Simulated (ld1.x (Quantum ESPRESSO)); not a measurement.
# Pseudopotential generation for silicon: ultrasoft, LDA (PW92)

Task: generate the file, and judge it by its errors in other configurations, its logarithmic derivatives, its ghosts and its cutoff.

The numbers are computed with ld1.x (Quantum ESPRESSO) 7.5 (LDA (PW92), scalar-relativistic, spin-unpolarised reference atom).

### 1 Starting point

The settings as typed:

```json
{
  "element": "silicon (Si, Z = 14)",
  "type": "ultrasoft",
  "frozen core": "[He]",
  "valence charge": "12",
  "reference configuration": "2s2 2p6 3s2 3p2",
  "partial waves": "2s (bound): rcut 0.80, rcutus 0.95 bohr; 3s (bound): rcut 0.80, rcutus 0.95 bohr; 2p (bound): rcut 0.80, rcutus 0.85 bohr; 3p (bound): rcut 0.80, rcutus 0.85 bohr; 3d channel at 0.35 Ry: rcut 0.95, rcutus 1.05 bohr; 3d channel at 0.65 Ry: rcut 0.95, rcutus 1.05 bohr",
  "local potential": "all-electron potential smoothed inside 0.85 bohr (lloc = -2)",
  "core correction": "a·sin(br)/r model core inside 0.55 bohr",
  "augmentation charge": "PSQ, radius 0.60 bohr"
}
```

An earlier all-electron run gives the scale for the radii.

All-electron outer shells of the reference configuration (LDA (PW92), scalar-relativistic, ld1.x):

| shell | level (eV) | outermost node (bohr) | outermost maximum (bohr) |
| --- | --- | --- | --- |
| 1s | -1778.46 | – | 0.07 |
| 2s | -138.74 | 0.15 | 0.45 |
| 2p | -95.61 | – | 0.39 |
| 3s | -10.88 | 0.72 | 1.77 |
| 3p | -4.16 | 0.72 | 2.14 |

### 2 Generation

File Si.in:

```
 &input
   title='Si', zed=14., rel=1, dft='PW', iswitch=3,
   config='[Ne] 3s2 3p2 3d-2',
   nld=3, rlderiv=1.15, eminld=-12.0, emaxld=5.0, deld=0.04
 /
 &inputp
   pseudotype=3, tm=.true., lloc=-2, rcloc=0.85,
   nlcc=.true., rcore=0.55,
   which_augfun='PSQ', rmatch_augfun=0.60,
   file_pseudopw='Si.UPF', file_wfcaegen='ae.wfc', file_wfcncgen='nc.wfc', file_beta='beta', file_chi='chi', file_wfcusgen='us.wfc'
 /
6
2S  1  0   2.00   0.00  0.80  0.95  0.0
3S  2  0   2.00   0.00  0.80  0.95  0.0
2P  2  1   6.00   0.00  0.80  0.85  0.0
3P  3  1   2.00   0.00  0.80  0.85  0.0
3D  3  2  -2.00   0.35  0.95  1.05  0.0
3D  3  2  -2.00   0.65  0.95  1.05  0.0
 &test
   configts(1)='2s2 2p6 3s2 3p2'
 /
```

Started as:

```sh
$ ld1.x < Si.in > Si.out
```

The output, Si.out (without the banner and most projector matrices):

```text
     Program LD1 v.7.5
     --------------------------- All-electron run ----------------------------

     Si
     scalar relativistic calculation

     atomic number is 14.00
     dft =PW   lsd =0 sic =0 latt =0  beta=0.20 tr2=1.0E-14
     Exchange-correlation= PW
                           (   1   4   0   0   0   0   0)
     mesh =1141 r(mesh) = 100.57892 a.u. xmin = -7.00 dx = 0.01250
     1 Ry =  13.60569312 eV, c = 137.03599908

     n l     nl                  e(Ry)          e(Ha)          e(eV)
     1 0     1S 1( 2.00)      -130.7145       -65.3572     -1778.4608
     2 0     2S 1( 2.00)       -10.1975        -5.0987      -138.7436
     2 1     2P 1( 6.00)        -7.0271        -3.5136       -95.6091
     3 0     3S 1( 2.00)        -0.7996        -0.3998       -10.8791
     3 1     3P 1( 2.00)        -0.3060        -0.1530        -4.1628

     final scf error:  6.9E-15 reached in  24 iterations

     Etot =    -577.642935 Ry,    -288.821468 Ha,   -7859.232511 eV

     Ekin =     578.497894 Ry,     289.248947 Ha,    7870.864812 eV
     Encl =   -1380.985737 Ry,    -690.492869 Ha,  -18789.268146 eV
     Eh   =     264.036879 Ry,     132.018440 Ha,    3592.404749 eV
     Exc  =     -39.191971 Ry,     -19.595985 Ha,    -533.233925 eV

     normalization and overlap integrals

     s(1S/1S) =  1.000000  <r> =   0.1116  <r2> =    0.0168  r(max) =   0.0732
     s(2S/2S) =  1.000000  <r> =   0.5706  <r2> =    0.3895  r(max) =   0.4543
     s(2P/2P) =  1.000000  <r> =   0.5387  <r2> =    0.3668  r(max) =   0.3861
     s(3S/3S) =  1.000000  <r> =   2.1578  <r2> =    5.4395  r(max) =   1.7744
     s(3P/3P) =  1.000000  <r> =   2.7938  <r2> =    9.4111  r(max) =   2.1403

     ------------------------ End of All-electron run ------------------------

     --------------------- Generating US pseudopotential ---------------------

      Generating local potential from pseudized AE potential:
      Matching radius rcloc =   0.8500
      Enforcing V''(0)=0 (lloc=-2)

      Local pseudo, rcloc= 0.849 Estimated cut-off energy=    41.87 Ry

      Computing core charge for nlcc:

       r > 0.55 : true rho core
       r < 0.55 : rho core = a sin(br)/r    a=   0.02  b=   5.23

      Integrated core pseudo-charge :   0.00
      Wfc-us  2S rcutus= 0.962  Estimated cut-off energy=    56.95 Ry
      Wfc-us  3S rcutus= 0.962  Estimated cut-off energy=   118.75 Ry
      Wfc-us  2P rcutus= 0.849  Estimated cut-off energy=   112.93 Ry
      Wfc-us  3P rcutus= 0.849  Estimated cut-off energy=   209.08 Ry
      Wfc-us  3D rcutus= 1.063  Estimated cut-off energy=    92.56 Ry
      Wfc-us  3D rcutus= 1.063  Estimated cut-off energy=    92.90 Ry

     Q pseudized with Bessel functions
     Expected ecutrho=    1183.3322 due to l1=  2   l2=  2

     ------------------- End of pseudopotential generation -------------------

     [... the all-electron block is printed once more ...]


     Computing logarithmic derivative in   1.15282
     Computing logarithmic derivative in   1.15282
     Computing the partial wave expansion
     R is outside the sphere for l=    0 j= 0.00
     R is outside the sphere for l=    0 j= 0.00
     R is outside the sphere for l=    1 j= 0.00
     R is outside the sphere for l=    1 j= 0.00
     R is outside the sphere for l=    2 j= 0.00
     R is outside the sphere for l=    2 j= 0.00

     ---------------------- Testing the pseudopotential ----------------------

     Si
     scalar relativistic calculation

     atomic number is 14.00   valence charge is 12.00
     dft =PW   lsd =0 sic =0 latt =0  beta=0.20 tr2=1.0E-14
     mesh =1141 r(mesh) = 100.57892 xmin = -7.00 dx = 0.01250

     n l     nl             e AE (Ry)        e PS (Ry)    De AE-PS (Ry)
     1 0     2S   1( 2.00)      -10.19746      -10.19720       -0.00026
     2 1     2P   1( 6.00)       -7.02714       -7.02688       -0.00026
     2 0     3S   1( 2.00)       -0.79960       -0.79956       -0.00004
     3 1     3P   1( 2.00)       -0.30596       -0.30593       -0.00004

     eps = 1.4E-15  iter =  6

     Etot =    -577.642935 Ry,    -288.821468 Ha,   -7859.232511 eV
     Etotps =  -203.204506 Ry,    -101.602253 Ha,   -2764.738147 eV

     Ekin =      78.419155 Ry,      39.209578 Ha,    1066.946964 eV
     Encl =    -372.609883 Ry,    -186.304942 Ha,   -5069.615727 eV
     Ehrt =     145.384475 Ry,      72.692238 Ha,    1978.056556 eV
     Ecxc =     -21.935153 Ry,     -10.967576 Ha,    -298.442960 eV
     (Ecc =      -0.000804 Ry,      -0.000402 Ha,      -0.010936 eV)
     Epseu=     -32.463100 Ry,     -16.231550 Ha,    -441.682981 eV

     ---------------------- End of pseudopotential test ----------------------
```

It took 3.9 s on 1 thread of Neoverse-V1, shared host. This counts the later configuration tests of the new file too.

All-electron and pseudo partial waves u(r) = r·R(r), from the program's wave files:

```
r (bohr)    2s AE   2s PS
   0.053  -0.6340  0.2432
   0.105  -0.4169  0.4728
   0.158   0.0501  0.6890
   0.210   0.5059  0.8764
   0.262   0.8720  1.0335
   0.315   1.1329  1.1582
   0.368   1.2899  1.2449
   0.420   1.3617  1.2929
   0.473   1.3718  1.3059
   0.525   1.3374  1.2869
   0.578   1.2722  1.2402
   0.630   1.1898  1.1731
   0.683   1.0957  1.0895
   0.735   0.9994  0.9987
   0.788   0.9016  0.9027
   0.840   0.8089  0.8098
   0.893   0.7197  0.7200
   0.945   0.6384  0.6384
   0.998   0.5623  0.5623
   1.050   0.4947  0.4947
   1.102   0.4337  0.4337
   1.155   0.3782  0.3782
   1.208   0.3290  0.3290
   1.260   0.2863  0.2863
   1.313   0.2479  0.2479
   1.365   0.2149  0.2149
```

[end of part 1 of 2]
